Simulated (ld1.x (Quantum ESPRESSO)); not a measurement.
**Pseudopotential generation for holmium: RRKJ, LDA (PW92)**

Task: generate the file, and judge it by its errors in other configurations, its logarithmic derivatives, its ghosts and its cutoff.

Method: ld1.x (Quantum ESPRESSO) 7.5, LDA (PW92), scalar-relativistic.

## 1. Starting point

Typed settings, in words:

* element: holmium (Ho, Z = 67)
* type: norm-conserving RRKJ (Kleinman–Bylander form)
* frozen core: [Kr] 4d10
* valence charge: 21
* reference configuration: 4f11 5s2 5p6 5d0 6s2 6p0
* partial waves: 5p (bound): rc 2.40 bohr; 5d (bound, empty): rc 2.45 bohr; 4f (bound): rc 0.60 bohr; 5s (bound): rc 1.20 bohr
* occupied shells without a wave: 6s
* local potential: the s channel
* core correction: not asked for

The outer shells as boxes (Hund's rule for the drawing; the calculation is spin-unpolarised):

```
[Kr] core
4d [↑↓][↑↓][↑↓][↑↓][↑↓]
4f [↑↓][↑↓][↑↓][↑↓][↑ ][↑ ][↑ ]
5s [↑↓]
5p [↑↓][↑↓][↑↓]
5d [  ][  ][  ][  ][  ]
6s [↑↓]
6p [  ][  ][  ]
```

The nodes and maxima of the atom's own shells, from an earlier all-electron run, set the scale for the radii.

All-electron outer shells of the reference configuration (LDA (PW92), scalar-relativistic, ld1.x):

| shell | level (eV) | outermost node (bohr) | outermost maximum (bohr) |
| --- | --- | --- | --- |
| 4p | -302.38 | 0.27 | 0.51 |
| 4d | -159.01 | 0.25 | 0.52 |
| 5s | -50.53 | 0.62 | 1.13 |
| 5p | -26.00 | 0.66 | 1.29 |
| 6s | -3.94 | 1.54 | 3.35 |
| 4f | -3.36 | – | 0.52 |
| 5d | -1.21 | 0.75 | 2.13 |
| 6p | -1.19 | 1.89 | 4.75 |

## 2. The generation run

The input, Ho.in:

```
 &input
   title='Ho', zed=67., rel=1, dft='PW', iswitch=3,
   config='[Xe] 4f11 5d0 6s2 6p0',
   nld=4, rlderiv=2.65, eminld=-6.0, emaxld=5.0, deld=0.02
 /
 &inputp
   pseudotype=2, tm=.false., rho0=0.02, lloc=0,
   nlcc=.false.,
   file_pseudopw='Ho.UPF', file_wfcaegen='ae.wfc', file_wfcncgen='nc.wfc', file_beta='beta', file_chi='chi'
 /
4
5P  2  1   6.00   0.00  2.40  2.40  0.0
5D  3  2   0.00   0.00  2.45  2.45  0.0
4F  4  3  11.00   0.00  0.60  0.60  0.0
5S  1  0   2.00   0.00  1.20  1.20  0.0
 &test
   configts(1)='4f11 5s2 5p6 5d0 6s2 6p0'
 /
```

Started as:

```
$ ld1.x < Ho.in > Ho.out
```

The output, Ho.out (without the banner and most projector matrices):

```text
     Program LD1 v.7.5
     --------------------------- All-electron run ----------------------------

     Ho
     scalar relativistic calculation

     atomic number is 67.00
     dft =PW   lsd =0 sic =0 latt =0  beta=0.20 tr2=1.0E-14
     Exchange-correlation= PW
                           (   1   4   0   0   0   0   0)
     mesh =1265 r(mesh) =  99.01857 a.u. xmin = -7.00 dx = 0.01250
     1 Ry =  13.60569312 eV, c = 137.03599908

     n l     nl                  e(Ry)          e(Ha)          e(eV)
     1 0     1S 1( 2.00)     -4075.5294     -2037.7647    -55450.4025
     2 0     2S 1( 2.00)      -681.7769      -340.8885     -9276.0474
     2 1     2P 1( 6.00)      -604.2294      -302.1147     -8220.9601
     3 0     3S 1( 2.00)      -152.2304       -76.1152     -2071.2001
     3 1     3P 1( 6.00)      -128.5359       -64.2679     -1748.8194
     4 0     4S 1( 2.00)       -30.0258       -15.0129      -408.5217
     4 1     4P 1( 6.00)       -22.2242       -11.1121      -302.3761
     3 2     3D 1(10.00)       -98.4167       -49.2084     -1339.0276
     5 0     5S 1( 2.00)        -3.7141        -1.8570       -50.5323
     5 1     5P 1( 6.00)        -1.9112        -0.9556       -26.0035
     4 2     4D 1(10.00)       -11.6869        -5.8434      -159.0077
     4 3     4F 1(11.00)        -0.2469        -0.1235        -3.3599
     5 2     5D 1( 0.00)        -0.0887        -0.0443        -1.2062
     6 0     6S 1( 2.00)        -0.2896        -0.1448        -3.9404
     6 1     6P 1( 0.00)        -0.0878        -0.0439        -1.1950

     final scf error:  4.4E-15 reached in  28 iterations

     Etot =  -25216.538561 Ry,  -12608.269280 Ha, -343088.485279 eV

     Ekin =   27267.763750 Ry,   13633.881875 Ha,  370996.825730 eV
     Encl =  -61815.711638 Ry,  -30907.855819 Ha, -841045.602728 eV
     Eh   =    9855.729708 Ry,    4927.864854 Ha,  134094.033904 eV
     Exc  =    -524.320380 Ry,    -262.160190 Ha,   -7133.742185 eV

     normalization and overlap integrals

     s(1S/1S) =  1.000000  <r> =   0.0208  <r2> =    0.0006  r(max) =   0.0132
     s(2S/2S) =  1.000000  <r> =   0.0881  <r2> =    0.0092  r(max) =   0.0749
     s(2P/2P) =  1.000000  <r> =   0.0781  <r2> =    0.0074  r(max) =   0.0605
     s(3S/3S) =  1.000000  <r> =   0.2301  <r2> =    0.0605  r(max) =   0.2113
     s(3P/3P) =  1.000000  <r> =   0.2290  <r2> =    0.0608  r(max) =   0.2086
     s(4S/4S) =  1.000000  <r> =   0.5191  <r2> =    0.3043  r(max) =   0.4821
     s(4P/4P) =  1.000000  <r> =   0.5504  <r2> =    0.3449  r(max) =   0.5068
     s(3D/3D) =  1.000000  <r> =   0.2079  <r2> =    0.0508  r(max) =   0.1687
     s(5S/5S) =  1.000000  <r> =   1.2760  <r2> =    1.8364  r(max) =   1.1278
     s(5P/5P) =  1.000000  <r> =   1.5231  <r2> =    2.6507  r(max) =   1.2941
     s(4D/4D) =  1.000000  <r> =   0.5967  <r2> =    0.4137  r(max) =   0.5196
     s(4F/4F) =  1.000000  <r> =   0.8556  <r2> =    1.0298  r(max) =   0.5196
     s(5D/5D) =  1.000000  <r> =   3.4694  <r2> =   15.5866  r(max) =   2.1336
     s(6S/6S) =  1.000000  <r> =   4.0091  <r2> =   18.3458  r(max) =   3.3461
     s(6P/6P) =  1.000000  <r> =   5.7996  <r2> =   38.8700  r(max) =   4.7484

     ------------------------ End of All-electron run ------------------------

     --------------------- Generating NC pseudopotential ---------------------

      Generating local pot.: lloc=0, matching radius rcloc =   1.2000

      Wfc   5P  rcut= 2.388  Estimated cut-off energy=       32.24 Ry
      This function has    0 nodes for 0 < r <    2.388

      Wfc   5D  rcut= 2.448  Estimated cut-off energy=       38.46 Ry
      This function has    0 nodes for 0 < r <    2.448

      Wfc   4F  rcut= 0.604  Estimated cut-off energy=      801.83 Ry
      This function has    0 nodes for 0 < r <    0.604

     ------------------- End of pseudopotential generation -------------------

     [... the all-electron block is printed once more ...]


     Computing logarithmic derivative in   2.65535
     Message from routine compute phi:
     negative determinant

      ld=  -0.175523 f2ae  0.082921 faenor  0.563986
     Computing logarithmic derivative in   2.65535
     Computing the partial wave expansion
       no projector for channel:   0
     R is outside the sphere for l=    1 j= 0.00
     R is outside the sphere for l=    2 j= 0.00
     R is outside the sphere for l=    3 j= 0.00

     ---------------------- Testing the pseudopotential ----------------------

     Ho
     scalar relativistic calculation

     atomic number is 67.00   valence charge is 21.00
     dft =PW   lsd =0 sic =0 latt =0  beta=0.20 tr2=1.0E-14
     mesh =1265 r(mesh) =  99.01857 xmin = -7.00 dx = 0.01250

     n l     nl             e AE (Ry)        e PS (Ry)    De AE-PS (Ry)
     4 3     4F   1(11.00)       -0.24695       -0.24694       -0.00001
     1 0     5S   1( 2.00)       -3.71406       -3.71411        0.00006
     2 1     5P   1( 6.00)       -1.91122       -1.91122       -0.00000
     3 2     5D   1( 0.00)       -0.08866       -0.08866       -0.00000
     2 0     6S   1( 2.00)       -0.28962       -0.29209        0.00247
     3 1     6P   1( 0.00)       -0.08783       -0.08901        0.00117

     eps = 6.5E-17  iter = 18

     Etot =  -25216.538561 Ry,  -12608.269280 Ha, -343088.485279 eV
     Etotps =  -337.954412 Ry,    -168.977206 Ha,   -4598.104015 eV

     Ekin =     481.529887 Ry,     240.764943 Ha,    6551.547871 eV
     Encl =    -644.475212 Ry,    -322.237606 Ha,   -8768.531957 eV
     Ehrt =     326.037351 Ry,     163.018675 Ha,    4435.964138 eV
     Ecxc =     -32.625009 Ry,     -16.312504 Ha,    -443.885860 eV
     Epseu=    -468.421428 Ry,    -234.210714 Ha,   -6373.198208 eV

     ---------------------- End of pseudopotential test ----------------------
```

It took 4 s on 1 thread of AMD EPYC 9R45, shared host. This counts the later configuration tests of the new file too.

All-electron and pseudo partial waves u(r) = r·R(r), from the program's wave files:

```tsv
r (bohr)	5d AE	5d PS	4f AE	4f PS
0.123	0.1326	0.0008	0.1614	0.0588
0.245	-0.0042	0.0063	0.6289	0.5131
0.368	-0.1727	0.0206	0.9750	1.0266
0.490	-0.1994	0.0459	1.0956	1.1196
0.613	-0.1251	0.0834	1.0742	1.0742
0.735	-0.0118	0.1316	0.9896	0.9896
0.858	0.1063	0.1886	0.8840	0.8840
0.980	0.2112	0.2498	0.7790	0.7790
1.103	0.2993	0.3120	0.6814	0.6814
1.225	0.3689	0.3701	0.5954	0.5954
1.348	0.4230	0.4216	0.5199	0.5199
1.470	0.4631	0.4637	0.4552	0.4552
1.593	0.4923	0.4958	0.3992	0.3992
1.715	0.5124	0.5178	0.3515	0.3515
1.838	0.5255	0.5311	0.3101	0.3101
1.960	0.5329	0.5373	0.2747	0.2747
2.083	0.5358	0.5385	0.2439	0.2439
2.205	0.5354	0.5364	0.2174	0.2174
2.328	0.5322	0.5324	0.1942	0.1942
2.450	0.5271	0.5271	0.1742	0.1742
2.573	0.5204	0.5204	0.1565	0.1565
2.695	0.5126	0.5126	0.1411	0.1411
2.818	0.5038	0.5038	0.1274	0.1274
2.940	0.4945	0.4945	0.1155	0.1155
3.063	0.4846	0.4846	0.1048	0.1048
3.185	0.4745	0.4745	0.0953	0.0953
```

(Part 1 of 2 ends here.)
